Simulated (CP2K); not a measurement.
# CH5AlFNO (SMILES N[C](O)(F)[AlH2]) at IPEA1-xTB

What is the energy difference between two shapes of CH5AlFNO at IPEA1-xTB? 

The results are computed with CP2K 2026.2.

5 further runs of the same task are left out: 5 set aside as unsound or not needed.

## 1. The structure to begin with

The species is CH5AlFNO (10 atoms), meant as a singlet with charge 0. SMILES: `N[C](O)(F)[AlH2]`. The shape comes from a force field and isn't a relaxed structure. This is one conformer, not always the lowest.

Bond lengths: N1–C2 1.403 Å, C2–O3 1.421 Å, C2–F4 1.381 Å, C2–Al5 2.024 Å, N1–H6 1.068 Å, N1–H7 1.066 Å, O3–H8 0.991 Å, Al5–H9 1.585 Å, Al5–H10 1.599 Å. Some angles: N1–C2–O3 110.7°, N1–C2–F4 109.8°, N1–C2–Al5 109.0°, O3–C2–F4 111.4°, O3–C2–Al5 111.5°, F4–C2–Al5 104.3°, C2–N1–H6 113.2°, C2–N1–H7 109.5°, C2–O3–H8 104.6°, C2–Al5–H9 119.4°.

## 2. A single-point energy at IPEA1-xTB

Contents of molecule.pdb:

```
HETATM    1 N    MOL A   1      -0.830   1.104   0.121  1.00  0.00           N
HETATM    2 C    MOL A   1      -0.312  -0.150   0.477  1.00  0.00           C
HETATM    3 O    MOL A   1      -1.108  -1.195  -0.066  1.00  0.00           O
HETATM    4 F    MOL A   1      -0.224  -0.246   1.852  1.00  0.00           F
HETATM    5 Al   MOL A   1       1.606  -0.274  -0.156  1.00  0.00          AL
HETATM    6 H    MOL A   1      -0.920   1.237  -0.935  1.00  0.00           H
HETATM    7 H    MOL A   1      -1.838   1.183   0.460  1.00  0.00           H
HETATM    8 H    MOL A   1      -1.015  -1.095  -1.048  1.00  0.00           H
HETATM    9 H    MOL A   1       2.261   0.961  -0.904  1.00  0.00           H
HETATM   10 H    MOL A   1       2.463  -1.576   0.200  1.00  0.00           H
END
```

Contents of mol.inp:

```
&GLOBAL
   PROJECT mol
   RUN_TYPE ENERGY
   PRINT_LEVEL MEDIUM
&END GLOBAL

&FORCE_EVAL
   METHOD Quickstep
   &DFT
      CHARGE 0
      MULTIPLICITY 1
      &QS
         METHOD XTB
         EPS_DEFAULT 1.0E-10
         &XTB
            GFN_TYPE TBLITE
            &TBLITE
               METHOD IPEA1
            &END TBLITE
            CHECK_ATOMIC_CHARGES F
         &END XTB
      &END QS
      &POISSON
         PERIODIC NONE
         POISSON_SOLVER ANALYTIC
      &END POISSON
      &SCF
         SCF_GUESS ATOMIC
         EPS_SCF 1.0E-06
         MAX_SCF 150
         ADDED_MOS 2
         &DIAGONALIZATION
            ALGORITHM STANDARD
         &END DIAGONALIZATION
         &MIXING
            METHOD DIRECT_P_MIXING
            ALPHA 0.4
         &END MIXING
         &SMEAR ON
            METHOD FERMI_DIRAC
            ELECTRONIC_TEMPERATURE [K] 300
         &END SMEAR
      &END SCF
      &PRINT
         &MOMENTS
            PERIODIC F
            REFERENCE COM
            MAX_MOMENT 1
         &END MOMENTS
         &MO ON
            ENERGIES T
            OCCUPATION_NUMBERS T
            NDIGITS 6
            &EACH
               QS_SCF 0
            &END EACH
            ADD_LAST NUMERIC
         &END MO
         &HIRSHFELD OFF
         &END HIRSHFELD
      &END PRINT
   &END DFT
   &SUBSYS
      &CELL
         ABC [angstrom] 20.3 18.8 18.9
         PERIODIC NONE
      &END CELL
      &TOPOLOGY
         COORD_FILE_NAME molecule.pdb
         COORD_FILE_FORMAT PDB
         CONN_FILE_FORMAT OFF
         &CENTER_COORDINATES
         &END CENTER_COORDINATES
      &END TOPOLOGY
   &END SUBSYS
&END FORCE_EVAL
```

Launch:

```bash
$ OMP_NUM_THREADS=1 cp2k.psmp -i mol.inp -o mol.out
```

The program printed:

```text
CP2K| version string:                                       CP2K version 2026.2
[...]
 GLOBAL| Method name                                                        CP2K
[...]
 GLOBAL| Run type                                                         ENERGY
[...]
                             - Atoms:                                         10
[...]
                             - Spherical basis functions:                     39
[...]
 Number of electrons:                                                         30
[...]
  *** SCF run converged in    16 steps ***
[...]
  Fermi energy:                                                -0.27524951318901
[...]
 TB_DIPOLE| Moment [Debye]         -0.59180465       0.94171402      -2.53622228
 TB_DIPOLE| Derivative [a.u.]       0.00000000       0.00000000       0.00000000
[...]
 ENERGY| Total FORCE_EVAL ( QS ) energy [hartree]            -20.444716131234472
[...]
```

Wall time 1.2 s (1 thread of AMD EPYC 7R43 (Zen 3), shared host); peak memory 0.18 GiB.

## 3. The distorted shape

Contents of molecule.pdb:

```
HETATM    1 N    MOL A   1      -0.755   1.081   0.183  1.00  0.00           N
HETATM    2 C    MOL A   1      -0.205  -0.135   0.468  1.00  0.00           C
HETATM    3 O    MOL A   1      -1.230  -1.176  -0.221  1.00  0.00           O
HETATM    4 F    MOL A   1      -0.052  -0.135   1.908  1.00  0.00           F
HETATM    5 Al   MOL A   1       1.672  -0.327   0.012  1.00  0.00          AL
HETATM    6 H    MOL A   1      -0.912   1.195  -0.929  1.00  0.00           H
HETATM    7 H    MOL A   1      -1.823   1.050   0.527  1.00  0.00           H
HETATM    8 H    MOL A   1      -0.887  -1.011  -1.183  1.00  0.00           H
HETATM    9 H    MOL A   1       2.254   0.911  -0.975  1.00  0.00           H
HETATM   10 H    MOL A   1       2.408  -1.583   0.358  1.00  0.00           H
END
```

Contents of molecule.inp:

```
&global
  project_name molecule
  run_type ENERGY
  print_level MEDIUM
&end

&force_eval
  method Quickstep
  &dft
    &qs
      method XTB
      eps_default 1.0E-10
      &xtb
        gfn_type TBLITE
        &tblite
          method IPEA1
        &end
        check_atomic_charges F
      &end
    &end
    &poisson
      periodic NONE
      poisson_solver ANALYTIC
    &end
    ! self-consistent field
    &scf
      scf_guess ATOMIC
      eps_scf 1.0E-06
      max_scf 150
      added_mos 2
      &diagonalization
        algorithm STANDARD
      &end
      &mixing
        method DIRECT_P_MIXING
        alpha 0.4
      &end
      &smear ON
        method FERMI_DIRAC
        electronic_temperature [K] 300
      &end
    &end
    &print
      &moments
        periodic F
        reference COM
        max_moment 1
      &end
      &mo ON
        energies T
        occupation_numbers T
        ndigits 6
        &each
          qs_scf 0
        &end
        add_last NUMERIC
      &end
      &hirshfeld OFF
      &end
    &end
  &end
  ! atoms, cell and kinds
  &subsys
    ! box in angstrom
    &cell
      abc 20.2 18.8 19.1
      periodic NONE
    &end
    &topology
      coord_file_name molecule.pdb
      coord_file_format PDB
      conn_file_format OFF
      &center_coordinates
      &end
    &end
  &end
&end
```

Launch:

```bash
$ OMP_NUM_THREADS=1 cp2k.psmp -i molecule.inp > molecule.out 2>&1
```

The program printed:

```text
CP2K| version string:                                       CP2K version 2026.2
[...]
 GLOBAL| Method name                                                        CP2K
[...]
 GLOBAL| Run type                                                         ENERGY
[...]
                             - Atoms:                                         10
[...]
                             - Spherical basis functions:                     39
[...]
 Number of electrons:                                                         30
[...]
  *** SCF run converged in    17 steps ***
[...]
  Fermi energy:                                                -0.27096984777415
[...]
 TB_DIPOLE| Moment [Debye]          0.21835770       0.86468187      -2.20065897
 TB_DIPOLE| Derivative [a.u.]       0.00000000       0.00000000       0.00000000
[...]
 ENERGY| Total FORCE_EVAL ( QS ) energy [hartree]            -20.394218148728029
[...]
```

It took 1.2 s on 1 thread of AMD EPYC 7R43 (Zen 3), shared host; peak memory 0.18 GiB.

## 4. What came out

Level: IPEA1-xTB.

| quantity | value |
| --- | --- |
| first shape: total energy | -20.44472 Eh |
| first shape: dipole moment (from atomic charges alone) | 2.77 D |
| first shape: HOMO energy | -10.45 eV |
| first shape: LUMO energy | -6.59 eV |
| first shape: HOMO–LUMO gap | 3.86 eV |
| distorted shape: total energy | -20.39422 Eh |
| distorted shape: dipole moment (from atomic charges alone) | 2.37 D |
| distorted shape: HOMO energy | -11.20 eV |
| distorted shape: LUMO energy | -6.48 eV |
| distorted shape: HOMO–LUMO gap | 4.73 eV |
| energy change with the atoms displaced | 1.374 eV |

With the atoms displaced the energy rises by 1.37 eV (133 kJ/mol). The first shape isn't relaxed at this level, so the change isn't measured from a minimum. The dipole (first shape) comes from point charges on the atoms alone, without atomic dipoles, so it is partial. The dipole (distorted shape) comes from point charges on the atoms alone, without atomic dipoles, so it is partial.
